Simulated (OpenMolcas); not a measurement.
# Ag²⁺ among point charges: CASSCF and CASPT2 levels and susceptibility

How does a field of 6 point charges split the states of Ag²⁺, and what χT follows?

Method: state-averaged CASSCF and CASPT2, spin-orbit coupling by RASSI with atomic mean-field integrals. Code: OpenMolcas 26.06.

## 1. The atom as given

- Species: Ag²⁺ (silver, Z = 47, 45 electrons)
- Basis: ANO-RCC-VDZP [6s5p3d1f], 43 functions
- Scalar Hamiltonian: DKH2, point nucleus
- Inactive shells: 1s 2s 2p 3s 3p 3d 4s 4p
- Active space: 9 electrons in 5 orbitals (4d)
- Some configurations of this space: 4d9
- Orbitals: optimised for each spin and parity, averaged over all roots

The outer shells:

4d9
```
4d [↑↓][↑↓][↑↓][↑↓][↑ ]
```

The ion sits among 6 point charges of -1.1 e arranged as a tetragonal octahedron (D4h), 2.08 Å from the ion, with the axial distance 2.267 Å.

Each step is its own input file, run in one work folder so that later steps find the files of earlier ones. Labels, J, g values, rates, χT and fits are worked out afterwards by a script from the matrices that RASSI stores. The input lists half of the charges; inversion (Group=XYZ) makes the rest.

## 2. GATEWAY and SEWARD: basis and integrals

Contents of a.inp:

```
&GATEWAY
Coord
1

Ag 0.0 0.0 0.0
Basis=ANO-RCC-VDZP
Group=XYZ
NoMove
AngMom=0.0 0.0 0.0
AMFI
XField
3 Angstrom 0
2.080000 0.000000 0.000000 -1.100000
0.000000 2.080000 0.000000 -1.100000
0.000000 0.000000 2.267200 -1.100000
&SEWARD
```

Launch:

```console
> OMP_NUM_THREADS=1 MOLCAS_MEM=1689 MOLCAS_PROJECT=a pymolcas a.inp > a.log
```

What it wrote:

```text
Basis set label: AG.ANO-RCC...6S5P3D1F.

      Electronic valence basis set:
      ------------------
      Associated Effective Charge  47.000000 au
      Associated Actual Charge     47.000000 au
      Nuclear Model: Point charge

      Shell  nPrim  nBasis  Cartesian Spherical Contaminant
         s      21       6        X
         p      18       5        X
         d      13       3                 X
         f       6       1                 X
                  Relativistic Douglas-Kroll-Hess integrals:
                    - DKH order of Hamiltonian: 2
                    - DKH order of Properties : 0
                  Atomic mean-field integrals
```

## 3. Reference wave functions, doublets of even parity, 5 roots

Contents of a.inp:

```
&RASSCF
FileOrb=start.orb
Symmetry=1
Spin=2
nActEl=9 0 0
Inactive=9 9
Ras2=5 0
CIRoot=5 5 1
SDav=5
CIMx=300
Iter=120 100
PrWF=0.3
OrbListing=Nothing
MaxOrb=0
>>> COPY $Project.JobIph JOB001
```

start.orb holds the contracted functions of the basis, ordered by shell, or the orbitals of the step before.

What it wrote (excerpt; [...] marks lines left out):

```text
[...]
      Number of active orbitals                  5
[...]
      Spin quantum number                      0.5
[...]
      Active orbitals                            5   0
[...]
      Number of CSFs                             5
      Number of root(s) required                 5
[...]
      Convergence after 10 iterations
[...]
      Natural orbitals and occupation numbers for root  1
      sym 1:   2.000000   2.000000   2.000000   1.000000   2.000000
      Natural orbitals and occupation numbers for root  2
      sym 1:   2.000000   2.000000   1.000000   2.000000   2.000000
      Natural orbitals and occupation numbers for root  3
      sym 1:   1.000000   2.000000   2.000000   2.000000   2.000000
::    RASSCF root number  1 Total energy:  -5314.18305039
::    RASSCF root number  2 Total energy:  -5314.17224200
::    RASSCF root number  3 Total energy:  -5314.16574368
::    RASSCF root number  4 Total energy:  -5314.16035799
::    RASSCF root number  5 Total energy:  -5314.16035799
```

## 4. RASSI: spin-orbit coupling between the states

Contents of a.inp:

```
&RASSI
NrOfJobIphs=1 5
1 2 3 4 5
IphNames
JOB001
EJob
SpinOrbit
DIPRint=1.0
SOCoupling=1000.0
Subsets=2
Property=9
'ANGMOM' 1 'ANGMOM' 2 'ANGMOM' 3 'MLTPL  1' 1 'MLTPL  1' 2 'MLTPL  1' 3
'AMFI' 1 'AMFI' 2 'AMFI' 3
SOProperty=3
'ANGMOM' 1 'ANGMOM' 2 'ANGMOM' 3
```

What it wrote (excerpt; [...] marks lines left out):

```text
SPIN-FREE ENERGIES:
  (Shifted by EMIN (a.u.) =      -5314.1830503879)
 SF State       Relative EMIN(au)   Rel lowest level(eV)    D:o, cm**(-1)      L_eff
     1             0.0000000000        0.0000000000              0.0000         2.0
     2             0.0108083914        0.2941113118           2372.1677         2.0
     3             0.0173067079        0.4709395139           3798.3833         2.0
     4             0.0226924004        0.6174916733           4980.4062         2.0
     5             0.0226924004        0.6174916733           4980.4062         2.0
     Dipole printing threshold changed to   1.00000000E+00
Eigenvalues of complex Hamiltonian:
   -----------------------------------
  (Shifted by EMIN (a.u.) =      -5314.1830503879)
 SO State       Relative EMIN(au)   Rel lowest level(eV)    D:o, cm**(-1)     J-value
     1            -0.0039895754        0.0000000000              0.0000         1.3
     2            -0.0039895754        0.0000000000              0.0000         1.3
     3             0.0058069244        0.2665763380           2150.0832         2.4
     4             0.0058069244        0.2665763380           2150.0832         2.4
     5             0.0123338340        0.4441825969           3582.5743         1.9
     6             0.0123338340        0.4441825969           3582.5743         1.9
     7             0.0275438684        0.8580687168           6920.7909         1.0
     8             0.0275438684        0.8580687168           6920.7909         1.0
     9             0.0318048488        0.9740159005           7855.9680         1.5
    10             0.0318048488        0.9740159005           7855.9680         1.5
Weights of the five most important spin-orbit-free states for each spin-orbit state.
[...]
```

These steps took 1.8 s in all on 1 thread of Arm Neoverse V1, shared host.

Spin-free states, with their symmetry labels:

```
state  degeneracy  E (cm-1)  free-ion L (%)
  2B1           1         0         D (100)
  2A1           1      2372         D (100)
  2B2           1      3798         D (100)
   2E           2      4980         D (100)
```

With spin-orbit coupling:

```
E (cm-1)  Degeneracy  Label  2S+1               g
     0.0           2   E3/2     2  2.10 2.10 4.27
    2150           2   E1/2     2  1.62 3.55 3.55
    3583           2   E3/2     2  1.79 2.05 2.05
    6921           2   E3/2     2  0.05 0.05 2.48
    7856           2   E1/2     2  0.38 1.55 1.55
```

Principal g values are given for doublets only; a zero marks a field direction without first-order Zeeman splitting.

Powder χT (cm³ K/mol): 0.85 at 2 K, 0.85 at 5 K, 0.85 at 10 K, 0.85 at 20 K, 0.86 at 50 K, 0.87 at 100 K, 0.88 at 150 K, 0.90 at 200 K, 0.91 at 250 K, 0.92 at 300 K.

Orbitals of the lowest block (energies include the constant potential of the surroundings):

```
shell     space  energy (hartree)  mean occupation  ⟨r²⟩ (bohr²)
   1s  inactive         -941.1968            2.000       0.00127
   2s  inactive         -141.0865            2.000        0.0213
   2p  inactive         -126.3118            6.000        0.0169
   3s  inactive          -26.5925            2.000         0.154
   3p  inactive          -21.6008            6.000         0.155
   3d  inactive          -13.7069           10.000         0.142
   4s  inactive           -3.5034            2.000         0.954
   4p  inactive           -1.9666            6.000          1.15
   4d      RAS2                              9.000          2.13
```

## 5. CASPT2: IPEA 0.25, imaginary shift 0.1 (closed shells correlated: 4s 4p)

Contents of a.inp:

```
>>> COPY JOB001 $Project.JobIph
&CASPT2
Multistate=5 1 2 3 4 5
NoMult
Frozen=8 6
IPEA=0.25
Imaginary=0.1
MaxIter=60
WThr=0.0 0.3 0.05
PrWF=0.5
NoMix
```

Launch:

```console
> OMP_NUM_THREADS=1 MOLCAS_MEM=1689 MOLCAS_PROJECT=a pymolcas a.inp > a.log
```

What it wrote:

```text
Orbital specifications:
      -----------------------

      Symmetry species                           1   2
                                                ag  au
      Frozen orbitals                            8   6
      Inactive orbitals                          1   3
      Active orbitals                            5   0
      Secondary orbitals                         7  13
      Deleted orbitals                           0   0
      Number of basis functions                 21  22
Type of calculation                        SS-CASPT2
      Fock operator                              state-specific
      IPEA shift                                 0.25
      Real shift                                 0.00
      Imaginary shift                            0.10
      The input orbitals will be transformed to quasi-canonical
Reference energy:       -5314.1830503879
      E2 (Non-variational):      -0.3385238919
      Shift correction:          -0.0001283352
      E2 (Variational):          -0.3386522271
      Total energy:           -5314.5217026150
      Residual norm:              0.0000000888
      Reference weight:           0.94071
      Contributions to the CASPT2 correlation energy
      Active & Virtual Only:         -0.1920684623
      One Inactive Excited:          -0.1094528396
      Two Inactive Excited:          -0.0370025899
Reference energy:       -5314.1722419966
      E2 (Non-variational):      -0.3381503354
      Shift correction:          -0.0001303628
      E2 (Variational):          -0.3382806982
      Total energy:           -5314.5105226948
      Residual norm:              0.0000000578
      Reference weight:           0.94072
      Contributions to the CASPT2 correlation energy
      Active & Virtual Only:         -0.1917571941
      One Inactive Excited:          -0.1093665805
      Two Inactive Excited:          -0.0370265609
::    CASPT2 Root  1     Total energy:  -5314.52170262
::    CASPT2 Root  2     Total energy:  -5314.51052269
::    CASPT2 Root  3     Total energy:  -5314.50325498
::    CASPT2 Root  4     Total energy:  -5314.49777024
::    CASPT2 Root  5     Total energy:  -5314.49777024
```

This run took 0.57 s in all on 1 thread of Arm Neoverse V1, shared host.

SS-CASPT2: lowest energy less the reference's lowest, -0.3387 hartree; reference weights 0.941.

States without spin-orbit coupling:

```
state  degeneracy  E (cm-1)  free-ion L (%)
  2B1           1         0         D (100)
  2A1           1      2454         D (100)
  2B2           1      4049         D (100)
   2E           2      5253         D (100)
```

With spin-orbit coupling:

```
E (cm-1)  Degeneracy  Label  2S+1               g
       0           2   E3/2     2  2.12 2.12 4.20
    2230           2   E1/2     2  1.64 3.53 3.53
    3810           2   E3/2     2  1.73 2.08 2.08
    7120           2   E3/2     2  0.04 0.04 2.46
    8060           2   E1/2     2  0.36 1.53 1.53
```

Powder χT (cm³ K/mol): 0.83 at 2 K, 0.83 at 5 K, 0.83 at 10 K, 0.84 at 20 K, 0.84 at 50 K, 0.86 at 100 K, 0.87 at 150 K, 0.88 at 200 K, 0.89 at 250 K, 0.90 at 300 K.

## 6. The methods side by side

A. CASSCF
B. SS-CASPT2, IPEA 0.25, imaginary shift 0.1 (closed shells correlated: 4s 4p)

```
method  ground state  first state of that spin (cm-1)  first gap with spin-orbit (cm-1)  χT at 300 K
     A           2B1                         2A1 2372                            2150.1         0.92
     B           2B1                         2A1 2454                            2234.8         0.90
```

## 7. What came out

| quantity | value |
| --- | --- |
| method | SS-CASPT2, IPEA 0.25, imaginary shift 0.1 (closed shells correlated: 4s 4p) |
| spin-free ground state | 2B1, 1-fold in its orbital part |
| first state of the same spin within the active space | 2A1 at 2450 cm⁻¹ |
| lowest level | 2-fold E3/2, g = 2.12, 2.12, 4.20 |
| next level | 2234.8 cm⁻¹ |
| χT at 300 K | 0.90 cm³ K/mol |
| effective moment at 300 K | 2.69 μB |

Cost by method:

```
                                              method  time of its own steps  time with the reference
                                           A. CASSCF                  1.8 s                    1.8 s
B. SS-CASPT2, IPEA 0.25, imaginary shift 0.1, +4s 4p                 0.57 s                    2.3 s
```

Times are of one thread on a shared host.

In words: The spin-free ground state (2B1) comes to 100 % from free-ion D terms and keeps the highest spin of the shell. χT at 300 K is 0.90, against 0.38 cm³ K/mol for the spin alone, so orbital moment adds to it. The field of point charges can differ much from that of real complexes. This is an electrostatic model: the charges have no orbitals.
